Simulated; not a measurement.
# Ba2HfC3: the cost of one run

Program: an electronic-structure code. Level of theory: DFT PBE, scalar-relativistic, plane waves, PAW. These are calculated values, not measurements.

1 further run of the same task is left out (it didn't finish). Runs told in other sessions of the task aren't counted.

## Step 1: The structure to begin with

Symmetry: R-3m, No. 166, trigonal system. Conventional cell: a = 6.152 Å, b = 6.152 Å, c = 10.297 Å, α = 90.00°, β = 90.00°, γ = 120.00°. Around Ba (site symmetry 3m) lie 3 C at 2.64 Å and 1 Ba at 2.96 Å. Hf (site symmetry -3m) has 6 C at 2.47 Å in its first shell of neighbours. Around C (site symmetry 2/m) lie 2 Hf at 2.47 Å and 2 Ba at 2.64 Å.

Coordinates:

```cif
data_structure
_symmetry_space_group_name_H-M 'R-3m:H'
_symmetry_Int_Tables_number 166
_cell_length_a 6.1517
_cell_length_b 6.1517
_cell_length_c 10.2966
_cell_angle_alpha 90.000
_cell_angle_beta 90.000
_cell_angle_gamma 120.000
_cell_volume 337.45
loop_
_atom_site_label
_atom_site_type_symbol
_atom_site_symmetry_multiplicity
_atom_site_Wyckoff_symbol
_atom_site_fract_x
_atom_site_fract_y
_atom_site_fract_z
_atom_site_occupancy
Ba1 Ba 6 c 0.33333 0.66667 0.31040 1
Hf1 Hf 3 a 0.00000 0.00000 0.00000 1
C1 C 9 d 0.16667 0.33333 0.83333 1
```

It is the end of an earlier relaxation with the same method, from a database cell with other species swapped in; it needn't be the stable form of this composition. At a tolerance of 0.05 Å it has space group R-3m (No. 166); it has 18.75 Å³/atom, an uncorrected energy of +0.99 eV/atom over the elements.

## Step 2: Bands, states and charges

File input.yaml:

```yaml
crystal:
  lattice:
    - [3.0758523277, 1.7758441694, 3.4321845205]
    - [-3.0758523277, 1.7758441694, 3.4321845205]
    - [0.0, -3.5516883388, 3.4321845204]
  atoms:
    - { symbol: Ba, position: [0.6437293175, 0.6437293175, 0.6437293175] }
    - { symbol: Ba, position: [0.3562706825, 0.3562706825, 0.3562706825] }
    - { symbol: Hf, position: [0.0, 0.0, 0.0] }
    - { symbol: C, position: [0.0, 0.0, 0.5] }
    - { symbol: C, position: [0.5, 0.0, 0.0] }
    - { symbol: C, position: [0.0, 0.5, 0.0] }
basis:
  ecutwfc: 420
kpoints:
  mp_grid: { grid: [12, 12, 12] }
  band_path:
    path:
      - [[0.0, 0.0, 0.0], [0.5, 0.5, 0.5], [0.65485842, 0.34514158, 0.5]]
      - [[0.5, -0.34514158, 0.34514158], [0.5, 0.0, 0.0], [0.0, 0.0, 0.0], [0.42257079, -0.42257079, 0.0]]
      - [[0.57742921, 0.0, 0.42257079], [0.5, 0.0, 0.5], [0.0, 0.0, 0.0]]
    npoints: 14
hamiltonian:
  xc: pbe
scf:
  occupations: { method: gaussian, width: 0.1 }
  n_extra_bands: 15
output:
  forces: true
  stress: true
  eigenvalues: true
  populations: true
  dos: { projected: true, de: 0.02, nscf_kmesh: { grid: [15, 15, 15] } }
  bader: true
```

Run with:

```sh
$ dft run input.yaml --threads 1 --pin off --max-ram 2560MiB --backend cpu --events-out ev --progress --plain --runs-dir out
```

Q: Estimate wall time and peak memory on 1 thread of AMD EPYC 7B13 (Zen 3), shared host.

About 2.4 min, with a peak of 1.3 GiB.
